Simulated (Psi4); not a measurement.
**CBr2Cl2 (dibromodichloromethane): PBE0/6-31G(d) (spherical functions)**

What is the energy change on altering one bond length of CBr2Cl2 (dibromodichloromethane) at PBE0/6-31G* (spherical functions)? 

The results are computed with Psi4 1.11.

**1. The system as given**

The species is CBr2Cl2 (5 atoms), meant as a singlet with charge 0. SMILES: `ClC(Cl)(Br)Br`. Geometry: relaxed at PBE0-D4/def2-TZVP.

Bond lengths: Cl1–C2 1.755 Å, C2–Cl3 1.755 Å, C2–Br4 1.940 Å, C2–Br5 1.940 Å. Angles: Cl1–C2–Cl3 109.9°, Cl1–C2–Br4 109.5°, Cl1–C2–Br5 109.5°, Cl3–C2–Br4 109.5°, Cl3–C2–Br5 109.5°, Br4–C2–Br5 109.1°.

**2. Energy and forces at PBE0/6-31G(d) (spherical functions)**

File input.in:

```
memory 1600 mb

molecule system {
  0 1
  Cl
  C 1 1.75531
  Cl 2 1.755246 1 109.89729
  Br 2 1.940334 3 109.45334 1 120.22684
  Br 2 1.940494 3 109.45181 1 -120.22946
  symmetry c1
}

set basis 6-31G*
set reference rks
set puream true
set e_convergence 1e-09
set d_convergence 1e-08
set scf_type pk
set dft_radial_points 99
set dft_spherical_points 590

result, w = gradient('pbe0', return_wfn=True)
oeprop(w, 'QUADRUPOLE', 'DIPOLE', 'WIBERG_LOWDIN_INDICES', title='PBE0')
print_variables()
```

Launch:

```bash
psi4 -i input.in -o input.out -n 1
```

input.out, shortened:

```text
[...]
  Running in c1 symmetry.
[...]
  Nuclear repulsion =  851.445606803741612
[...]
  Multiplicity = 1
[...]
  Nalpha       = 55
  Nbeta        = 55
[...]
    Number of basis functions: 114
[...]
   @RKS iter   1: -6104.61814962358221   -2.27059e+00   1.77211e-02 DIIS/ADIIS
[...]
   @RKS iter  11: -6105.18627152087538   -6.36646e-12   4.13304e-09 DIIS
[...]
    Orbital Energies [Eh]
    ---------------------
    Doubly Occupied:
       1A   -483.252519     2A   -483.252508     3A   -101.739844
       4A   -101.739828     5A    -62.699710     6A    -62.699695
       7A    -56.476977     8A    -56.476966     9A    -56.472600
      10A    -56.472595    11A    -56.472590    12A    -56.472585
      13A    -10.467521    14A     -9.570915    15A     -9.570882
      16A     -8.823173    17A     -8.823161    18A     -7.307154
      19A     -7.307137    20A     -7.295724    21A     -7.295717
      22A     -7.295702    23A     -7.295696    24A     -6.636078
      25A     -6.636066    26A     -6.620633    27A     -6.620623
      28A     -6.620621    29A     -6.620612    30A     -2.700888
      31A     -2.700864    32A     -2.696502    33A     -2.696497
      34A     -2.696485    35A     -2.696467    36A     -2.684085
[...]
  @RKS Final Energy: -6105.18627152087538
   => Energetics <=
    Nuclear Repulsion Energy =            851.4456068037416117
    One-Electron Energy =              -10183.6437211643769842
    Two-Electron Energy =                3410.8026467022305042
    DFT Exchange-Correlation Energy =    -183.7908038624710514
    Empirical Dispersion Energy =           0.0000000000000000
    VV10 Nonlocal Energy =                  0.0000000000000000
    Total Energy =                      -6105.1862715208762893
[...]
  -Total Gradient:
     Atom            X                  Y                   Z
    ------   -----------------  -----------------  -----------------
       1       -0.000007984874    -0.000264108031     0.005945413982
       2       -0.000023121046    -0.000627026501    -0.000422729938
       3       -0.000003265564     0.005523209113    -0.002277480202
       4        0.003590012146    -0.002331066401    -0.001635631262
       5       -0.003555635534    -0.002307591398    -0.001614158453
[...]
 Multipole Moments:
 ------------------------------------------------------------------------------------
     Multipole            Electronic (a.u.)      Nuclear  (a.u.)        Total (a.u.)
 ------------------------------------------------------------------------------------
 L = 1.  Multiply by 2.5417464519 to convert [e a0] to [Debye]
 Dipole X            :          0.0000709           -0.0002349           -0.0001639
 Dipole Y            :          7.2040874           -7.1812778            0.0228096
 Dipole Z            :          5.0542076           -5.0381094            0.0160982
 Magnitude           :                                                    0.0279188
 L = 2.  Multiply by 1.3450342976 to convert [e a0^2] to [Debye ang]
 Quadrupole XX       :       -673.1249029          624.7224668          -48.4024361
 Quadrupole XY       :         -0.0191230            0.0189969           -0.0001261
[...]
```

Wall time 51 s (1 thread of Intel Xeon Platinum 8259CL at 2.50GHz (Skylake/Cascade Lake), shared host); peak memory 0.68 GiB.

**3. The distorted shape at the same level**

File job.in:

```
memory 1.6 GB

molecule {
  Cl     0.160430    -1.297663     1.591837
  C     -0.425070    -0.380563     0.214437
  Cl    -1.852370     0.534337     0.669037
  Br    -0.870370    -1.597363    -1.229863
  Br     1.375400     1.204500    -0.566200
  units angstrom
  symmetry c1
  no_reorient
  no_com
}

set globals {
  puream true
  e_convergence 1e-09
  d_convergence 1e-08
  scf_type pk
  dft_radial_points 99
  dft_spherical_points 590
}

E, wfn = gradient("pbe0/6-31G*", return_wfn=True)
oeprop(wfn, "WIBERG_LOWDIN_INDICES", "MAYER_INDICES", "DIPOLE")
```

Launch:

```bash
psi4 -n 1 job.in job.out
```

job.out, shortened:

```text
[...]
  Running in c1 symmetry.
[...]
  Nuclear repulsion =  781.022536781594681
[...]
  Multiplicity = 1
[...]
  Nalpha       = 55
  Nbeta        = 55
[...]
    Number of basis functions: 114
[...]
   @RKS iter   1: -6104.46721948671257   -2.47790e+00   1.80281e-02 DIIS/ADIIS
[...]
   @RKS iter  13: -6105.14506008470289   -1.46429e-10   9.63707e-09 DIIS
[...]
  @RKS Final Energy: -6105.14506008470289
   => Energetics <=
    Nuclear Repulsion Energy =            781.0225367815946811
    One-Electron Energy =              -10042.8681813212642737
    Two-Electron Energy =                3340.3844619800729561
    DFT Exchange-Correlation Energy =    -183.6838775251062543
    Empirical Dispersion Energy =           0.0000000000000000
    VV10 Nonlocal Energy =                  0.0000000000000000
    Total Energy =                      -6105.1450600847028909
[...]
  -Total Gradient:
     Atom            X                  Y                   Z
    ------   -----------------  -----------------  -----------------
       1       -0.007167515255    -0.012812714612     0.010427421634
       2       -0.002249613743    -0.002023058264     0.000847289117
       3       -0.016249991681    -0.004539511535     0.006251258807
       4       -0.010143893531    -0.011993871429    -0.001682747446
       5        0.035811904859     0.031374405271    -0.015834789549
[...]
 Multipole Moments:
 ------------------------------------------------------------------------------------
     Multipole            Electronic (a.u.)      Nuclear  (a.u.)        Total (a.u.)
 ------------------------------------------------------------------------------------
 L = 1.  Multiply by 2.5417464519 to convert [e a0] to [Debye]
 Dipole X            :         25.1341213          -25.7708566           -0.6367353
 Dipole Y            :         54.2326848          -54.8211911           -0.5885063
 Dipole Z            :         43.9499384          -43.7296326            0.2203058
 Magnitude           :                                                    0.8945983
[...]
```

Run time: 50 s. Hardware: 1 thread of Intel Xeon Platinum 8259CL at 2.50GHz (Skylake/Cascade Lake), shared host; peak memory 0.68 GiB.

**4. Results**

Level: PBE0/6-31G* (spherical functions).

| quantity | value |
| --- | --- |
| first shape: total energy | -6105.18627 Eh |
| first shape: dipole moment | 0.07 D |
| first shape: HOMO energy | -8.39 eV |
| first shape: LUMO energy | -2.24 eV |
| first shape: HOMO–LUMO gap | 6.15 eV |
| first shape: largest force on an atom | 0.307 eV/Å |
| distorted shape: total energy | -6105.14506 Eh |
| distorted shape: dipole moment | 2.27 D |
| distorted shape: HOMO energy | -8.16 eV |
| distorted shape: LUMO energy | -4.45 eV |
| distorted shape: HOMO–LUMO gap | 3.71 eV |
| distorted shape: largest force on an atom | 2.580 eV/Å |
| energy change with the C2–Br5 bond stretched from 1.940 to 2.523 Å | 1.121 eV |

With the C2–Br5 bond stretched from 1.940 to 2.523 Å the energy rises by 1.12 eV (108 kJ/mol). The first shape isn't relaxed at this level, so the change isn't measured from a minimum. The largest force (first shape) is 0.31 eV/Å: the shape isn't a stationary point for this species at this level.
